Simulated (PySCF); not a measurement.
# AtS₃⁺: singlet, from a side-on plus terminal start

The task is one start of a wider search on AtS₃⁺: the singlet, from a side-on plus terminal start. It is relaxed, tested by its Hessian and followed downhill if it is a saddle.

Computed with PySCF 2.14.0. Level: B3LYP, basis At def2-SVP with ECP60, S def2-SVP, scalar-relativistic core potentials, no spin–orbit coupling, density fitting.

## 1. Starting geometry

4 atoms, charge 1, spin multiplicity 1.

Bond lengths: At1–S2 2.575 Å, At1–S3 2.575 Å, At1–S4 2.395 Å, S2–S3 2.040 Å. Angles: S2–At1–S3 46.7°, S2–At1–S4 156.7°, S3–At1–S4 156.7°, At1–S2–S3 66.7°, At1–S3–S2 66.7°.

```xyz
4
charge 1 multiplicity 1
At    0.0000    0.0000    0.0000
S     1.0200    0.0000    2.3644
S    -1.0200    0.0000    2.3644
S     0.0000    0.0000   -2.3948
```

## 2. The SCF at the typed geometry

One driver script runs all steps and calls PySCF; scf.py shows how it sets up the SCF of each step. The optimiser is the driver's own. After this first run the driver tries any further starts and a stability analysis.

scf.py reads:

```python
from pyscf import gto, scf, dft
mol = gto.M(atom='''
At     0.000000     0.000000     0.000000
S      1.020000     0.000000     2.364400
S     -1.020000     0.000000     2.364400
S      0.000000     0.000000    -2.394800''',
    basis={'At': 'def2-SVP', 'S': 'def2-SVP'},
    ecp={'At': 'def2-SVP'},
    charge=1, spin=0)
mf = dft.RKS(mol, xc='B3LYP')
mf.grids.atom_grid = (50, 194)
aux = {'At': 'def2-universal-JKFIT', 'S': 'def2-universal-JKFIT'}
mf = mf.density_fit(auxbasis=aux)
mf.conv_tol = 1e-08
mf.diis_space = 10
mf.max_cycle = 60
mf.init_guess = 'minao'
mf.verbose = 4
mf.kernel()
```

Launch:

```sh
> OMP_NUM_THREADS=2 python axn.py task.json out
```

Log:

```text
init E= -1424.98455385585
  HOMO = -0.656249904007234  LUMO = -0.597270317784877  gap/eV = 1.60492
cycle= 1 E= -1453.84099655172  delta_E= -28.9  |g|= 2.87  |ddm|= 13.3
  HOMO = -0.174958968533513  LUMO = -0.162719343946745  gap/eV = 0.33306
cycle= 2 E= -1448.72795015592  delta_E= 5.11  |g|= 4.45  |ddm|= 10.6
  HOMO = -0.393925638201254  LUMO = -0.332073642314415  gap/eV = 1.68308
cycle= 3 E= -1455.68940794144  delta_E= -6.96  |g|= 1.17  |ddm|= 6.74
  HOMO = -0.454802796907771  LUMO = -0.392560492231816  gap/eV = 1.69370
cycle= 4 E= -1449.63547490619  delta_E= 6.05  |g|= 3.07  |ddm|= 5.68
  HOMO = -0.439758044679902  LUMO = -0.390631133088434  gap/eV = 1.33681
cycle= 5 E= -1455.93306119465  delta_E= -6.3  |g|= 0.96  |ddm|= 4.77
  HOMO = -0.423236770088461  LUMO = -0.415960542648799  gap/eV = 0.19800
cycle= 6 E= -1456.26747463954  delta_E= -0.334  |g|= 0.472  |ddm|= 0.84
  HOMO = -0.414456939820999  LUMO = -0.411301891830736  gap/eV = 0.08585
cycle= 7 E= -1456.01377125583  delta_E= 0.254  |g|= 0.795  |ddm|= 2.59
  HOMO = -0.419488929544404  LUMO = -0.404239752057127  gap/eV = 0.41495
cycle= 8 E= -1456.25733187278  delta_E= -0.244  |g|= 0.508  |ddm|= 2.52
  HOMO = -0.417121585667796  LUMO = -0.412496587316424  gap/eV = 0.12585
cycle= 9 E= -1456.32453514791  delta_E= -0.0672  |g|= 0.322  |ddm|= 0.276
  HOMO = -0.423212723943303  LUMO = -0.405639605797356  gap/eV = 0.47819
cycle= 10 E= -1455.85035993475  delta_E= 0.474  |g|= 0.956  |ddm|= 2.57
  HOMO = -0.421557530384011  LUMO = -0.40188084073924  gap/eV = 0.53543
cycle= 11 E= -1455.76210420685  delta_E= 0.0883  |g|= 1.03  |ddm|= 0.193
  HOMO = -0.42153743256549  LUMO = -0.402077969446723  gap/eV = 0.52952
cycle= 12 E= -1455.76078882518  delta_E= 0.00132  |g|= 1.03  |ddm|= 0.00332
  HOMO = -0.420844552086509  LUMO = -0.403557928266859  gap/eV = 0.47039
cycle= 13 E= -1455.78523813933  delta_E= -0.0244  |g|= 1.01  |ddm|= 0.0527
  HOMO = -0.421380520462839  LUMO = -0.403805858337782  gap/eV = 0.47823
cycle= 14 E= -1455.7881146747  delta_E= -0.00288  |g|= 1.01  |ddm|= 0.00818
  HOMO = -0.419802754895423  LUMO = -0.405714027457255  gap/eV = 0.38337
cycle= 15 E= -1455.81373078202  delta_E= -0.0256  |g|= 0.987  |ddm|= 0.0531
  HOMO = -0.41858728047776  LUMO = -0.40756682927231  gap/eV = 0.29988
cycle= 16 E= -1455.82412780411  delta_E= -0.0104  |g|= 0.976  |ddm|= 0.0265
  HOMO = -0.415495589832218  LUMO = -0.413925458258136  gap/eV = 0.04273
cycle= 17 E= -1455.98990588986  delta_E= -0.166  |g|= 0.821  |ddm|= 0.374
  HOMO = -0.415120932559015  LUMO = -0.414103839711053  gap/eV = 0.02768
cycle= 18 E= -1455.98912445018  delta_E= 0.000781  |g|= 0.822  |ddm|= 0.0253
  HOMO = -0.417273769043001  LUMO = -0.415349858946329  gap/eV = 0.05235
cycle= 19 E= -1456.31393242393  delta_E= -0.325  |g|= 0.351  |ddm|= 2.57
  HOMO = -0.419171122341167  LUMO = -0.412587224039487  gap/eV = 0.17916
cycle= 20 E= -1456.28332494661  delta_E= 0.0306  |g|= 0.438  |ddm|= 0.19
  HOMO = -0.418924866324038  LUMO = -0.412793927179532  gap/eV = 0.16683
cycle= 21 E= -1456.28980527994  delta_E= -0.00648  |g|= 0.426  |ddm|= 0.165
  HOMO = -0.415980794139461  LUMO = -0.413074505940024  gap/eV = 0.07908
cycle= 22 E= -1456.20707506909  delta_E= 0.0827  |g|= 0.667  |ddm|= 2.13
  HOMO = -0.416575138491239  LUMO = -0.415077336405842  gap/eV = 0.04076
cycle= 23 E= -1455.97534798002  delta_E= 0.232  |g|= 0.841  |ddm|= 1.33
  HOMO = -0.416789356865534  LUMO = -0.413064772633124  gap/eV = 0.10135
cycle= 24 E= -1455.96144191983  delta_E= 0.0139  |g|= 0.857  |ddm|= 0.492
  HOMO = -0.417032827427186  LUMO = -0.413136180625703  gap/eV = 0.10603
cycle= 25 E= -1455.96625182974  delta_E= -0.00481  |g|= 0.843  |ddm|= 0.195
  HOMO = -0.416494197400317  LUMO = -0.41387935834598  gap/eV = 0.07115
cycle= 26 E= -1455.9720962386  delta_E= -0.00584  |g|= 0.836  |ddm|= 0.113
  HOMO = -0.416513765369744  LUMO = -0.414102895710546  gap/eV = 0.06560
cycle= 27 E= -1455.9736407513  delta_E= -0.00154  |g|= 0.834  |ddm|= 0.0144
  HOMO = -0.417027677756607  LUMO = -0.412739678352436  gap/eV = 0.11668
cycle= 28 E= -1455.97744564219  delta_E= -0.0038  |g|= 0.832  |ddm|= 0.0212
  HOMO = -0.415753377589736  LUMO = -0.413910319963837  gap/eV = 0.05015
cycle= 29 E= -1455.98556478551  delta_E= -0.00812  |g|= 0.824  |ddm|= 0.097
  HOMO = -0.419289723104216  LUMO = -0.416857797312531  gap/eV = 0.06618
cycle= 30 E= -1456.24433598844  delta_E= -0.259  |g|= 0.567  |ddm|= 1.15
  HOMO = -0.419489001877287  LUMO = -0.411106358817866  gap/eV = 0.22810
cycle= 31 E= -1456.3502039862  delta_E= -0.106  |g|=  0.3  |ddm|= 0.641
  HOMO = -0.430628444853664  LUMO = -0.402899044478335  gap/eV = 0.75456
cycle= 32 E= -1456.32292865425  delta_E= 0.0273  |g|=  0.4  |ddm|= 0.912
  HOMO = -0.426775988593211  LUMO = -0.406114161884851  gap/eV = 0.56224
cycle= 33 E= -1456.36994749502  delta_E= -0.047  |g|= 0.186  |ddm|= 0.331
  HOMO = -0.426063193044843  LUMO = -0.406576043276783  gap/eV = 0.53027
cycle= 34 E= -1456.38370559723  delta_E= -0.0138  |g|= 0.0359  |ddm|= 0.257
  HOMO = -0.427123720527603  LUMO = -0.40516642683695  gap/eV = 0.59749
cycle= 35 E= -1456.38393666327  delta_E= -0.000231  |g|= 0.0268  |ddm|= 0.03
  HOMO = -0.427382121270265  LUMO = -0.405293082997411  gap/eV = 0.60107
cycle= 36 E= -1456.38420532692  delta_E= -0.000269  |g|= 0.00537  |ddm|= 0.0327
  HOMO = -0.427359628636111  LUMO = -0.405280771978285  gap/eV = 0.60080
cycle= 37 E= -1456.38419875201  delta_E= 6.57e-06  |g|= 0.00667  |ddm|= 0.005
  HOMO = -0.427351530070069  LUMO = -0.405303880717102  gap/eV = 0.59995
cycle= 38 E= -1456.38421104611  delta_E= -1.23e-05  |g|= 0.00358  |ddm|= 0.00416
  HOMO = -0.427328453637862  LUMO = -0.405303044508909  gap/eV = 0.59934
cycle= 39 E= -1456.38421466665  delta_E= -3.62e-06  |g|= 0.00183  |ddm|= 0.00231
  HOMO = -0.427321778152816  LUMO = -0.405316261579388  gap/eV = 0.59880
cycle= 40 E= -1456.38421590835  delta_E= -1.24e-06  |g|= 0.000315  |ddm|= 0.00195
  HOMO = -0.427319059125951  LUMO = -0.405317398554438  gap/eV = 0.59870
cycle= 41 E= -1456.3842159449  delta_E= -3.65e-08  |g|= 6.39e-05  |ddm|= 0.000503
  HOMO = -0.427319439303922  LUMO = -0.405316752928783  gap/eV = 0.59872
cycle= 42 E= -1456.38421594646  delta_E= -1.57e-09  |g|= 6.82e-06  |ddm|= 9.86e-05
  HOMO = -0.427319065160888  LUMO = -0.405317152020081  gap/eV = 0.59870
Extra cycle  E= -1456.38421594118  delta_E= 5.28e-09  |g|= 0.000117  |ddm|= 0.000185
converged SCF energy = -1456.38421594118
```

This step, with its further starts and checks, ran for 12 s (2 threads of Arm Neoverse V2, shared host).

Energies from each starting density:

| start | energy (Eh) |
| --- | --- |
| the minimal-basis guess | -1456.384216 |
| a thermally smeared density | -1456.384216 |
| a smeared PBE density | -1456.384216 |

No lower closed-shell solution turned up from the other starts or in the test of internal stability.

## 3. Side-on plus terminal start, singlet: relaxation

The program finds C2v symmetry in the start, which this walk keeps. The walk stops when the largest gradient is under 0.0003 Eh/bohr and the energy has settled too.

Changes to scf.py since step 2:

```diff
@@ -3,4 +3,4 @@
-At     0.000000     0.000000     0.000000
-S      1.020000     0.000000     2.364400
-S     -1.020000     0.000000     2.364400
-S      0.000000     0.000000    -2.394800''',
+At     0.000000     0.000000    -0.243942
+S      1.020000     0.000000     2.120458
+S     -1.020000     0.000000     2.120458
+S      0.000000     0.000000    -2.638742''',
@@ -17 +16,0 @@
-mf.init_guess = 'minao'
```

The optimiser's trace:

| step | energy (Eh) | change (kJ/mol) | largest symmetric gradient (Eh/bohr) |
| --- | --- | --- | --- |
| 0 | -1456.384216 | 0.00 | 0.07512 |
| 1 | -1456.408163 | -62.87 | 0.05099 |
| 2 | -1456.423005 | -101.84 | 0.02342 |
| 3 | -1456.426786 | -111.77 | 0.00654 |
| 4 | -1456.428218 | -115.53 | 0.00242 |
| 5 | -1456.428481 | -116.22 | 0.00101 |
| 6 | -1456.428522 | -116.33 | 0.00027 |
| 7 | -1456.428524 | -116.33 | 0.00015 |

The walk took 18 s.

It settles in C2v symmetry, 116.3 kJ/mol below the start, after 7 steps: At–S 2.385 Å, At–S 3.228 Å (×2), S–S 1.901 Å; At–S–S 72.9° (×2), S–At–S 34.3°, S–At–S 162.9° (×2). A gradient of 0.0070 Eh/bohr that breaks the symmetry is left: this electronic state wants a lower symmetry.

## 4. Relaxing without the symmetry constraint

The geometry is nudged along the force that breaks the symmetry.

The program finds Cs symmetry in the start, which may break. Threshold on the gradient: 0.0003 Eh/bohr, with a further test on the energy change.

Changes to scf.py since step 3:

```diff
@@ -3,4 +3,4 @@
-At     0.000000     0.000000    -0.243942
-S      1.020000     0.000000     2.120458
-S     -1.020000     0.000000     2.120458
-S      0.000000     0.000000    -2.638742''',
+At    -0.007895     0.000000    -0.395416
+S      0.970044     0.000000     2.716832
+S     -0.930146    -0.000000     2.661127
+S      0.011952     0.000000    -2.780936''',
```

The optimiser's trace:

| step | energy (Eh) | change (kJ/mol) | largest gradient (Eh/bohr) |
| --- | --- | --- | --- |
| 0 | -1456.429428 | 0.00 | 0.00702 |
| 1 | -1456.430475 | -2.75 | 0.00702 |
| 2 | -1456.432012 | -6.78 | 0.03482 |
| 3 | -1456.433871 | -11.66 | 0.00633 |
| 4 | -1456.435256 | -15.30 | 0.00683 |
| 5 | -1456.437453 | -21.07 | 0.03233 |
| 6 | -1456.440489 | -29.04 | 0.01030 |
| 7 | -1456.442403 | -34.07 | 0.01100 |
| 8 | -1456.445064 | -41.05 | 0.01591 |
| 9 | -1456.446955 | -46.02 | 0.00647 |
| 10 | -1456.447847 | -48.36 | 0.00840 |
| 11 | -1456.448444 | -49.93 | 0.00416 |
| 12 | -1456.448635 | -50.43 | 0.00402 |
| 13 | -1456.448734 | -50.69 | 0.00365 |
| 14 | -1456.448767 | -50.77 | 0.00231 |
| 15 | -1456.448786 | -50.82 | 0.00090 |
| 16 | -1456.448791 | -50.84 | 0.00048 |
| 17 | -1456.448795 | -50.85 | 0.00027 |
| 18 | -1456.448796 | -50.85 | 0.00017 |

The walk took 49 s.

Positions (Å) and forces (eV/Å) along the way:

```
step 0
At  -0.008   0.000  -0.395  -0.150   0.000   0.043
S    0.970   0.000   2.717   0.112   0.000   0.286
S   -0.930   0.000   2.661   0.064   0.000  -0.361
S    0.012   0.000  -2.781  -0.026   0.000   0.032
step 1
At  -0.006   0.000  -0.393  -0.065   0.000   0.110
S    0.976   0.000   2.756   0.003   0.000   0.227
S   -0.923   0.000   2.616   0.127   0.000  -0.361
S   -0.004   0.000  -2.777  -0.065   0.000   0.025
step 9
At   0.622   0.000  -0.486   0.099   0.000  -0.194
S    0.693   0.000   3.272  -0.332   0.000  -0.159
S   -0.701   0.000   1.962   0.282   0.000   0.250
S   -0.569   0.000  -2.547  -0.049   0.000   0.102
step 18
At   0.854   0.000  -0.615  -0.003   0.000  -0.008
S    0.507   0.000   3.374   0.003   0.000   0.005
S   -0.570   0.000   1.817  -0.005   0.000  -0.001
S   -0.747   0.000  -2.375   0.006   0.000   0.005
```

After 18 steps and 50.8 kJ/mol it ends at Cs: At–S 2.380 Å, At–S 2.818 Å, S–S 1.893 Å; At–S–S 115.0°, S–At–S 107.3°.

## 5. Frequencies

The point is checked on the finer grid, and tightened if its gradient asks for it. The Hessian and the dipole derivatives come from central differences of analytic gradients, with steps of 0.02 bohr.

Changes to scf.py since step 4:

```diff
@@ -3,4 +3,4 @@
-At    -0.007895     0.000000    -0.395416
-S      0.970044     0.000000     2.716832
-S     -0.930146    -0.000000     2.661127
-S      0.011952     0.000000    -2.780936''',
+At     0.362253     0.000000    -0.493335
+S     -0.002736    -0.000000     3.504813
+S     -1.066735    -0.000000     1.938743
+S     -1.255763    -0.000000    -2.238327''',
@@ -11 +11 @@
-mf.grids.atom_grid = (50, 194)
+mf.grids.atom_grid = (75, 302)
@@ -14 +14 @@
-mf.conv_tol = 1e-08
+mf.conv_tol = 1e-10
```

The driver hands on the density of the step before, so the log starts near convergence.

Log of the central SCF (cycles and frontier levels):

```text
init E= -1456.44891054864
  HOMO = -0.417789539516286  LUMO = -0.377335096916781  gap/eV = 1.10082
cycle= 1 E= -1456.44891054864  delta_E= 2.73e-12  |g|= 1.85e-06  |ddm|= 4.16e-06
  HOMO = -0.417789572681526  LUMO = -0.377335111279342  gap/eV = 1.10082
Extra cycle  E= -1456.44891054863  delta_E= 1.02e-11  |g|= 6.07e-06  |ddm|= 1.03e-05
converged SCF energy = -1456.44891054863
```

The whole step took 57 s.

Geometry: Cs; At–S 2.380 Å, At–S 2.821 Å, S–S 1.893 Å; At–S–S 115.4°, S–At–S 106.7°.

Modes, for the most abundant isotopes:

```tsv
symmetry	ω (cm⁻¹)	IR (km/mol)
a'	45	0.4
a''	55	0.0
a'	111	3.5
a'	225	4.7
a'	397	7.2
a'	724	91.2
```

All wavenumbers are real: a minimum.

Constants and moments:

```
Dipole moment about the centre of mass                          : 4.03 D
Highest occupied level                                          : -11.37 eV
Lowest empty level                                              : -10.27 eV
Rotational constants                                            : 0.1478, 0.02327, 0.0201 cm⁻¹
Zero-point energy                                               : 9.3 kJ/mol
Principal polarisabilities                                      : 38.1, 65.1, 233.8 bohr³
Principal traceless quadrupole moments about the centre of mass : -14.41, -7.42, 21.82 D Å
Entropy at 298.15 K and 1 bar                                   : 371.0 J/(mol K)
Heat capacity Cp at 298.15 K                                    : 74.9 J/(mol K)
Enthalpy at 298.15 K above 0 K                                  : 18.64 kJ/mol
Rotational symmetry number                                      : 1
```

Charges (e) and bond orders:

```
atom  Mulliken  Löwdin  polar tensor  Mayer order to At1
 At1      0.59    0.54          0.47                   –
  S2      0.22    0.19         -0.07                0.39
  S3      0.18    0.25          0.61                0.62
  S4      0.01    0.02         -0.01                1.40
```

Mulliken populations on At1 (outside its core potential): s 3.97, p 10.31, d 10.13.

## 6. Stability of the closed shell

At the lowest minimum the closed shell is tested against spin polarisation, on the (50, 194) grid. It is unstable: an open-shell solution lies lower. That solution was not followed to a minimum here.

## 7. Results

| quantity | value |
| --- | --- |
| minimum | singlet, Cs (closed shell, unstable towards spin polarisation) |
| geometry | At–S 2.380 Å, At–S 2.821 Å, S–S 1.893 Å; At–S–S 115.4°, S–At–S 106.7° |
| wavenumbers (cm⁻¹) | 45 (a'), 55 (a''), 111 (a'), 225 (a'), 397 (a'), 724 (a') |
| dipole moment (centre of mass) | 4.03 D |
| highest occupied, lowest empty level | -11.37, -10.27 eV |
| polar-tensor charge of At1 | +0.47 e |
| zero-point energy | 9.3 kJ/mol |

**Reading.** The side-on plus terminal start (C2v) ends in a minimum of Cs symmetry. The strongest infrared band lies at 724 cm⁻¹ (a'). Only this shape and spin were tried, so other structures or states may lie lower. The small gap makes a closed-shell description doubtful. A stability analysis at the minimum finds the closed shell unstable towards spin polarisation: an open-shell solution lies lower, and these values are not those of the lowest state. With an element this heavy the missing spin–orbit coupling can shift these numbers.

The search up to here ran for 2.3 min (2 threads of Arm Neoverse V2, shared host).
